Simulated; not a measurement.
# Ta4F: the cost of one run

Computed with an electronic-structure code (DFT PBE, scalar-relativistic, plane waves, PAW, unless a step's input says otherwise).

### Step 1. The starting structure

The structure is monoclinic, space group Pm (No. 6). Conventional cell: a = 2.986 Å, b = 4.223 Å, c = 19.792 Å, α = 90.00°, β = 90.00°, γ = 90.00°. Ta (site symmetry m) is surrounded by 7 Ta at 2.99 to 3.06 Å. Ta (site symmetry m) has 11 Ta at 2.80 to 3.03 Å as nearest neighbours. Ta (site symmetry m) has 11 Ta at 2.86 to 3.06 Å as nearest neighbours. Ta (site symmetry m) has 1 F at 1.93 Å as nearest neighbours. F (site symmetry m) is surrounded by 1 Ta at 1.93 Å.

As a file:

```xyz
5
Lattice="2.9862 0.0000 0.0000 0.0000 4.2231 0.0000 0.0000 0.0000 19.7920" Properties=species:S:1:pos:R:3 pbc="T T T"
Ta    1.4931    2.1115    4.0000
Ta    0.0000    0.0000    5.4931
Ta    1.4931    2.1115    7.0628
Ta    0.0000    0.0000    8.2920
F     0.9954    0.0000    9.9483
```

This is the geometry of the first run shown, built on a cell relaxed beforehand with the same method.

### Step 2. Plan of the line

Atoms count from 1 in the order of the input.

F is moved over the surface cell; relaxed at each place: the height of the adsorbate's atoms; substrate rigid; the origin of the map has the adsorbate above Ta4.

The axes are (1) position of F5 along the first surface vector, from above Ta4: 6 values from 0.000 to 0.833, periodic; (2) position of F5 along the second surface vector, from above Ta4: 10 values from 0.0 to 0.9, periodic.

Relaxed at each point: the height of the adsorbate's atoms; substrate rigid. Points are written as (first, second).

The two vectors of the plane (Å): (2.986, 0.000, 0.000); (0.000, 4.223, 0.000).

### Step 3. Grid point (2/6, 0/10) of the map's two axes

Input file input.yaml:

```yaml
crystal:
  lattice:
    - [2.986180352, 0.0, 0.0]
    - [0.0, 4.2230967535, 0.0]
    - [0.0, 0.0, 19.7920392286]
  atoms:
    - { symbol: Ta, position: [0.5, 0.5, 0.2021014588] }
    - { symbol: Ta, position: [0.0, 0.0, 0.2775403844] }
    - { symbol: Ta, position: [0.5, 0.5, 0.3568510217] }
    - { symbol: Ta, position: [0.0, 0.0, 0.4189583061] }
    - { symbol: F, position: [0.3333333333, 0.0, 0.5026419357] }
basis:
  ecutwfc: 420
kpoints:
  mp_grid: { grid: [9, 6, 1] }
hamiltonian:
  xc: pbe
  pseudopotentials: { kind: paw, paw: { folder: soft_1 } }
scf:
  occupations: { method: gaussian, width: 0.1 }
output:
  forces: true
  eigenvalues: true
relax:
  adjacent_minimum: "off"
  f_tol: 0.025
  max_steps: 16
  constraints: [{ sites: [0, 1, 2, 3] }, { sites: [4], fix: xy }]
efield:
  axis: 3
  dipole_correction: true
  ramp_width: 0.04
```

The run is started by

```bash
$ dft run input.yaml --threads 2 --pin off --max-ram 6144MiB --backend cpu --events-out ev --progress --plain --runs-dir out
```

What time and memory should one allow on 2 threads of Intel Xeon Platinum 8488C (Sapphire Rapids), shared host?

About 23 s, with a peak of 0.57 GiB.
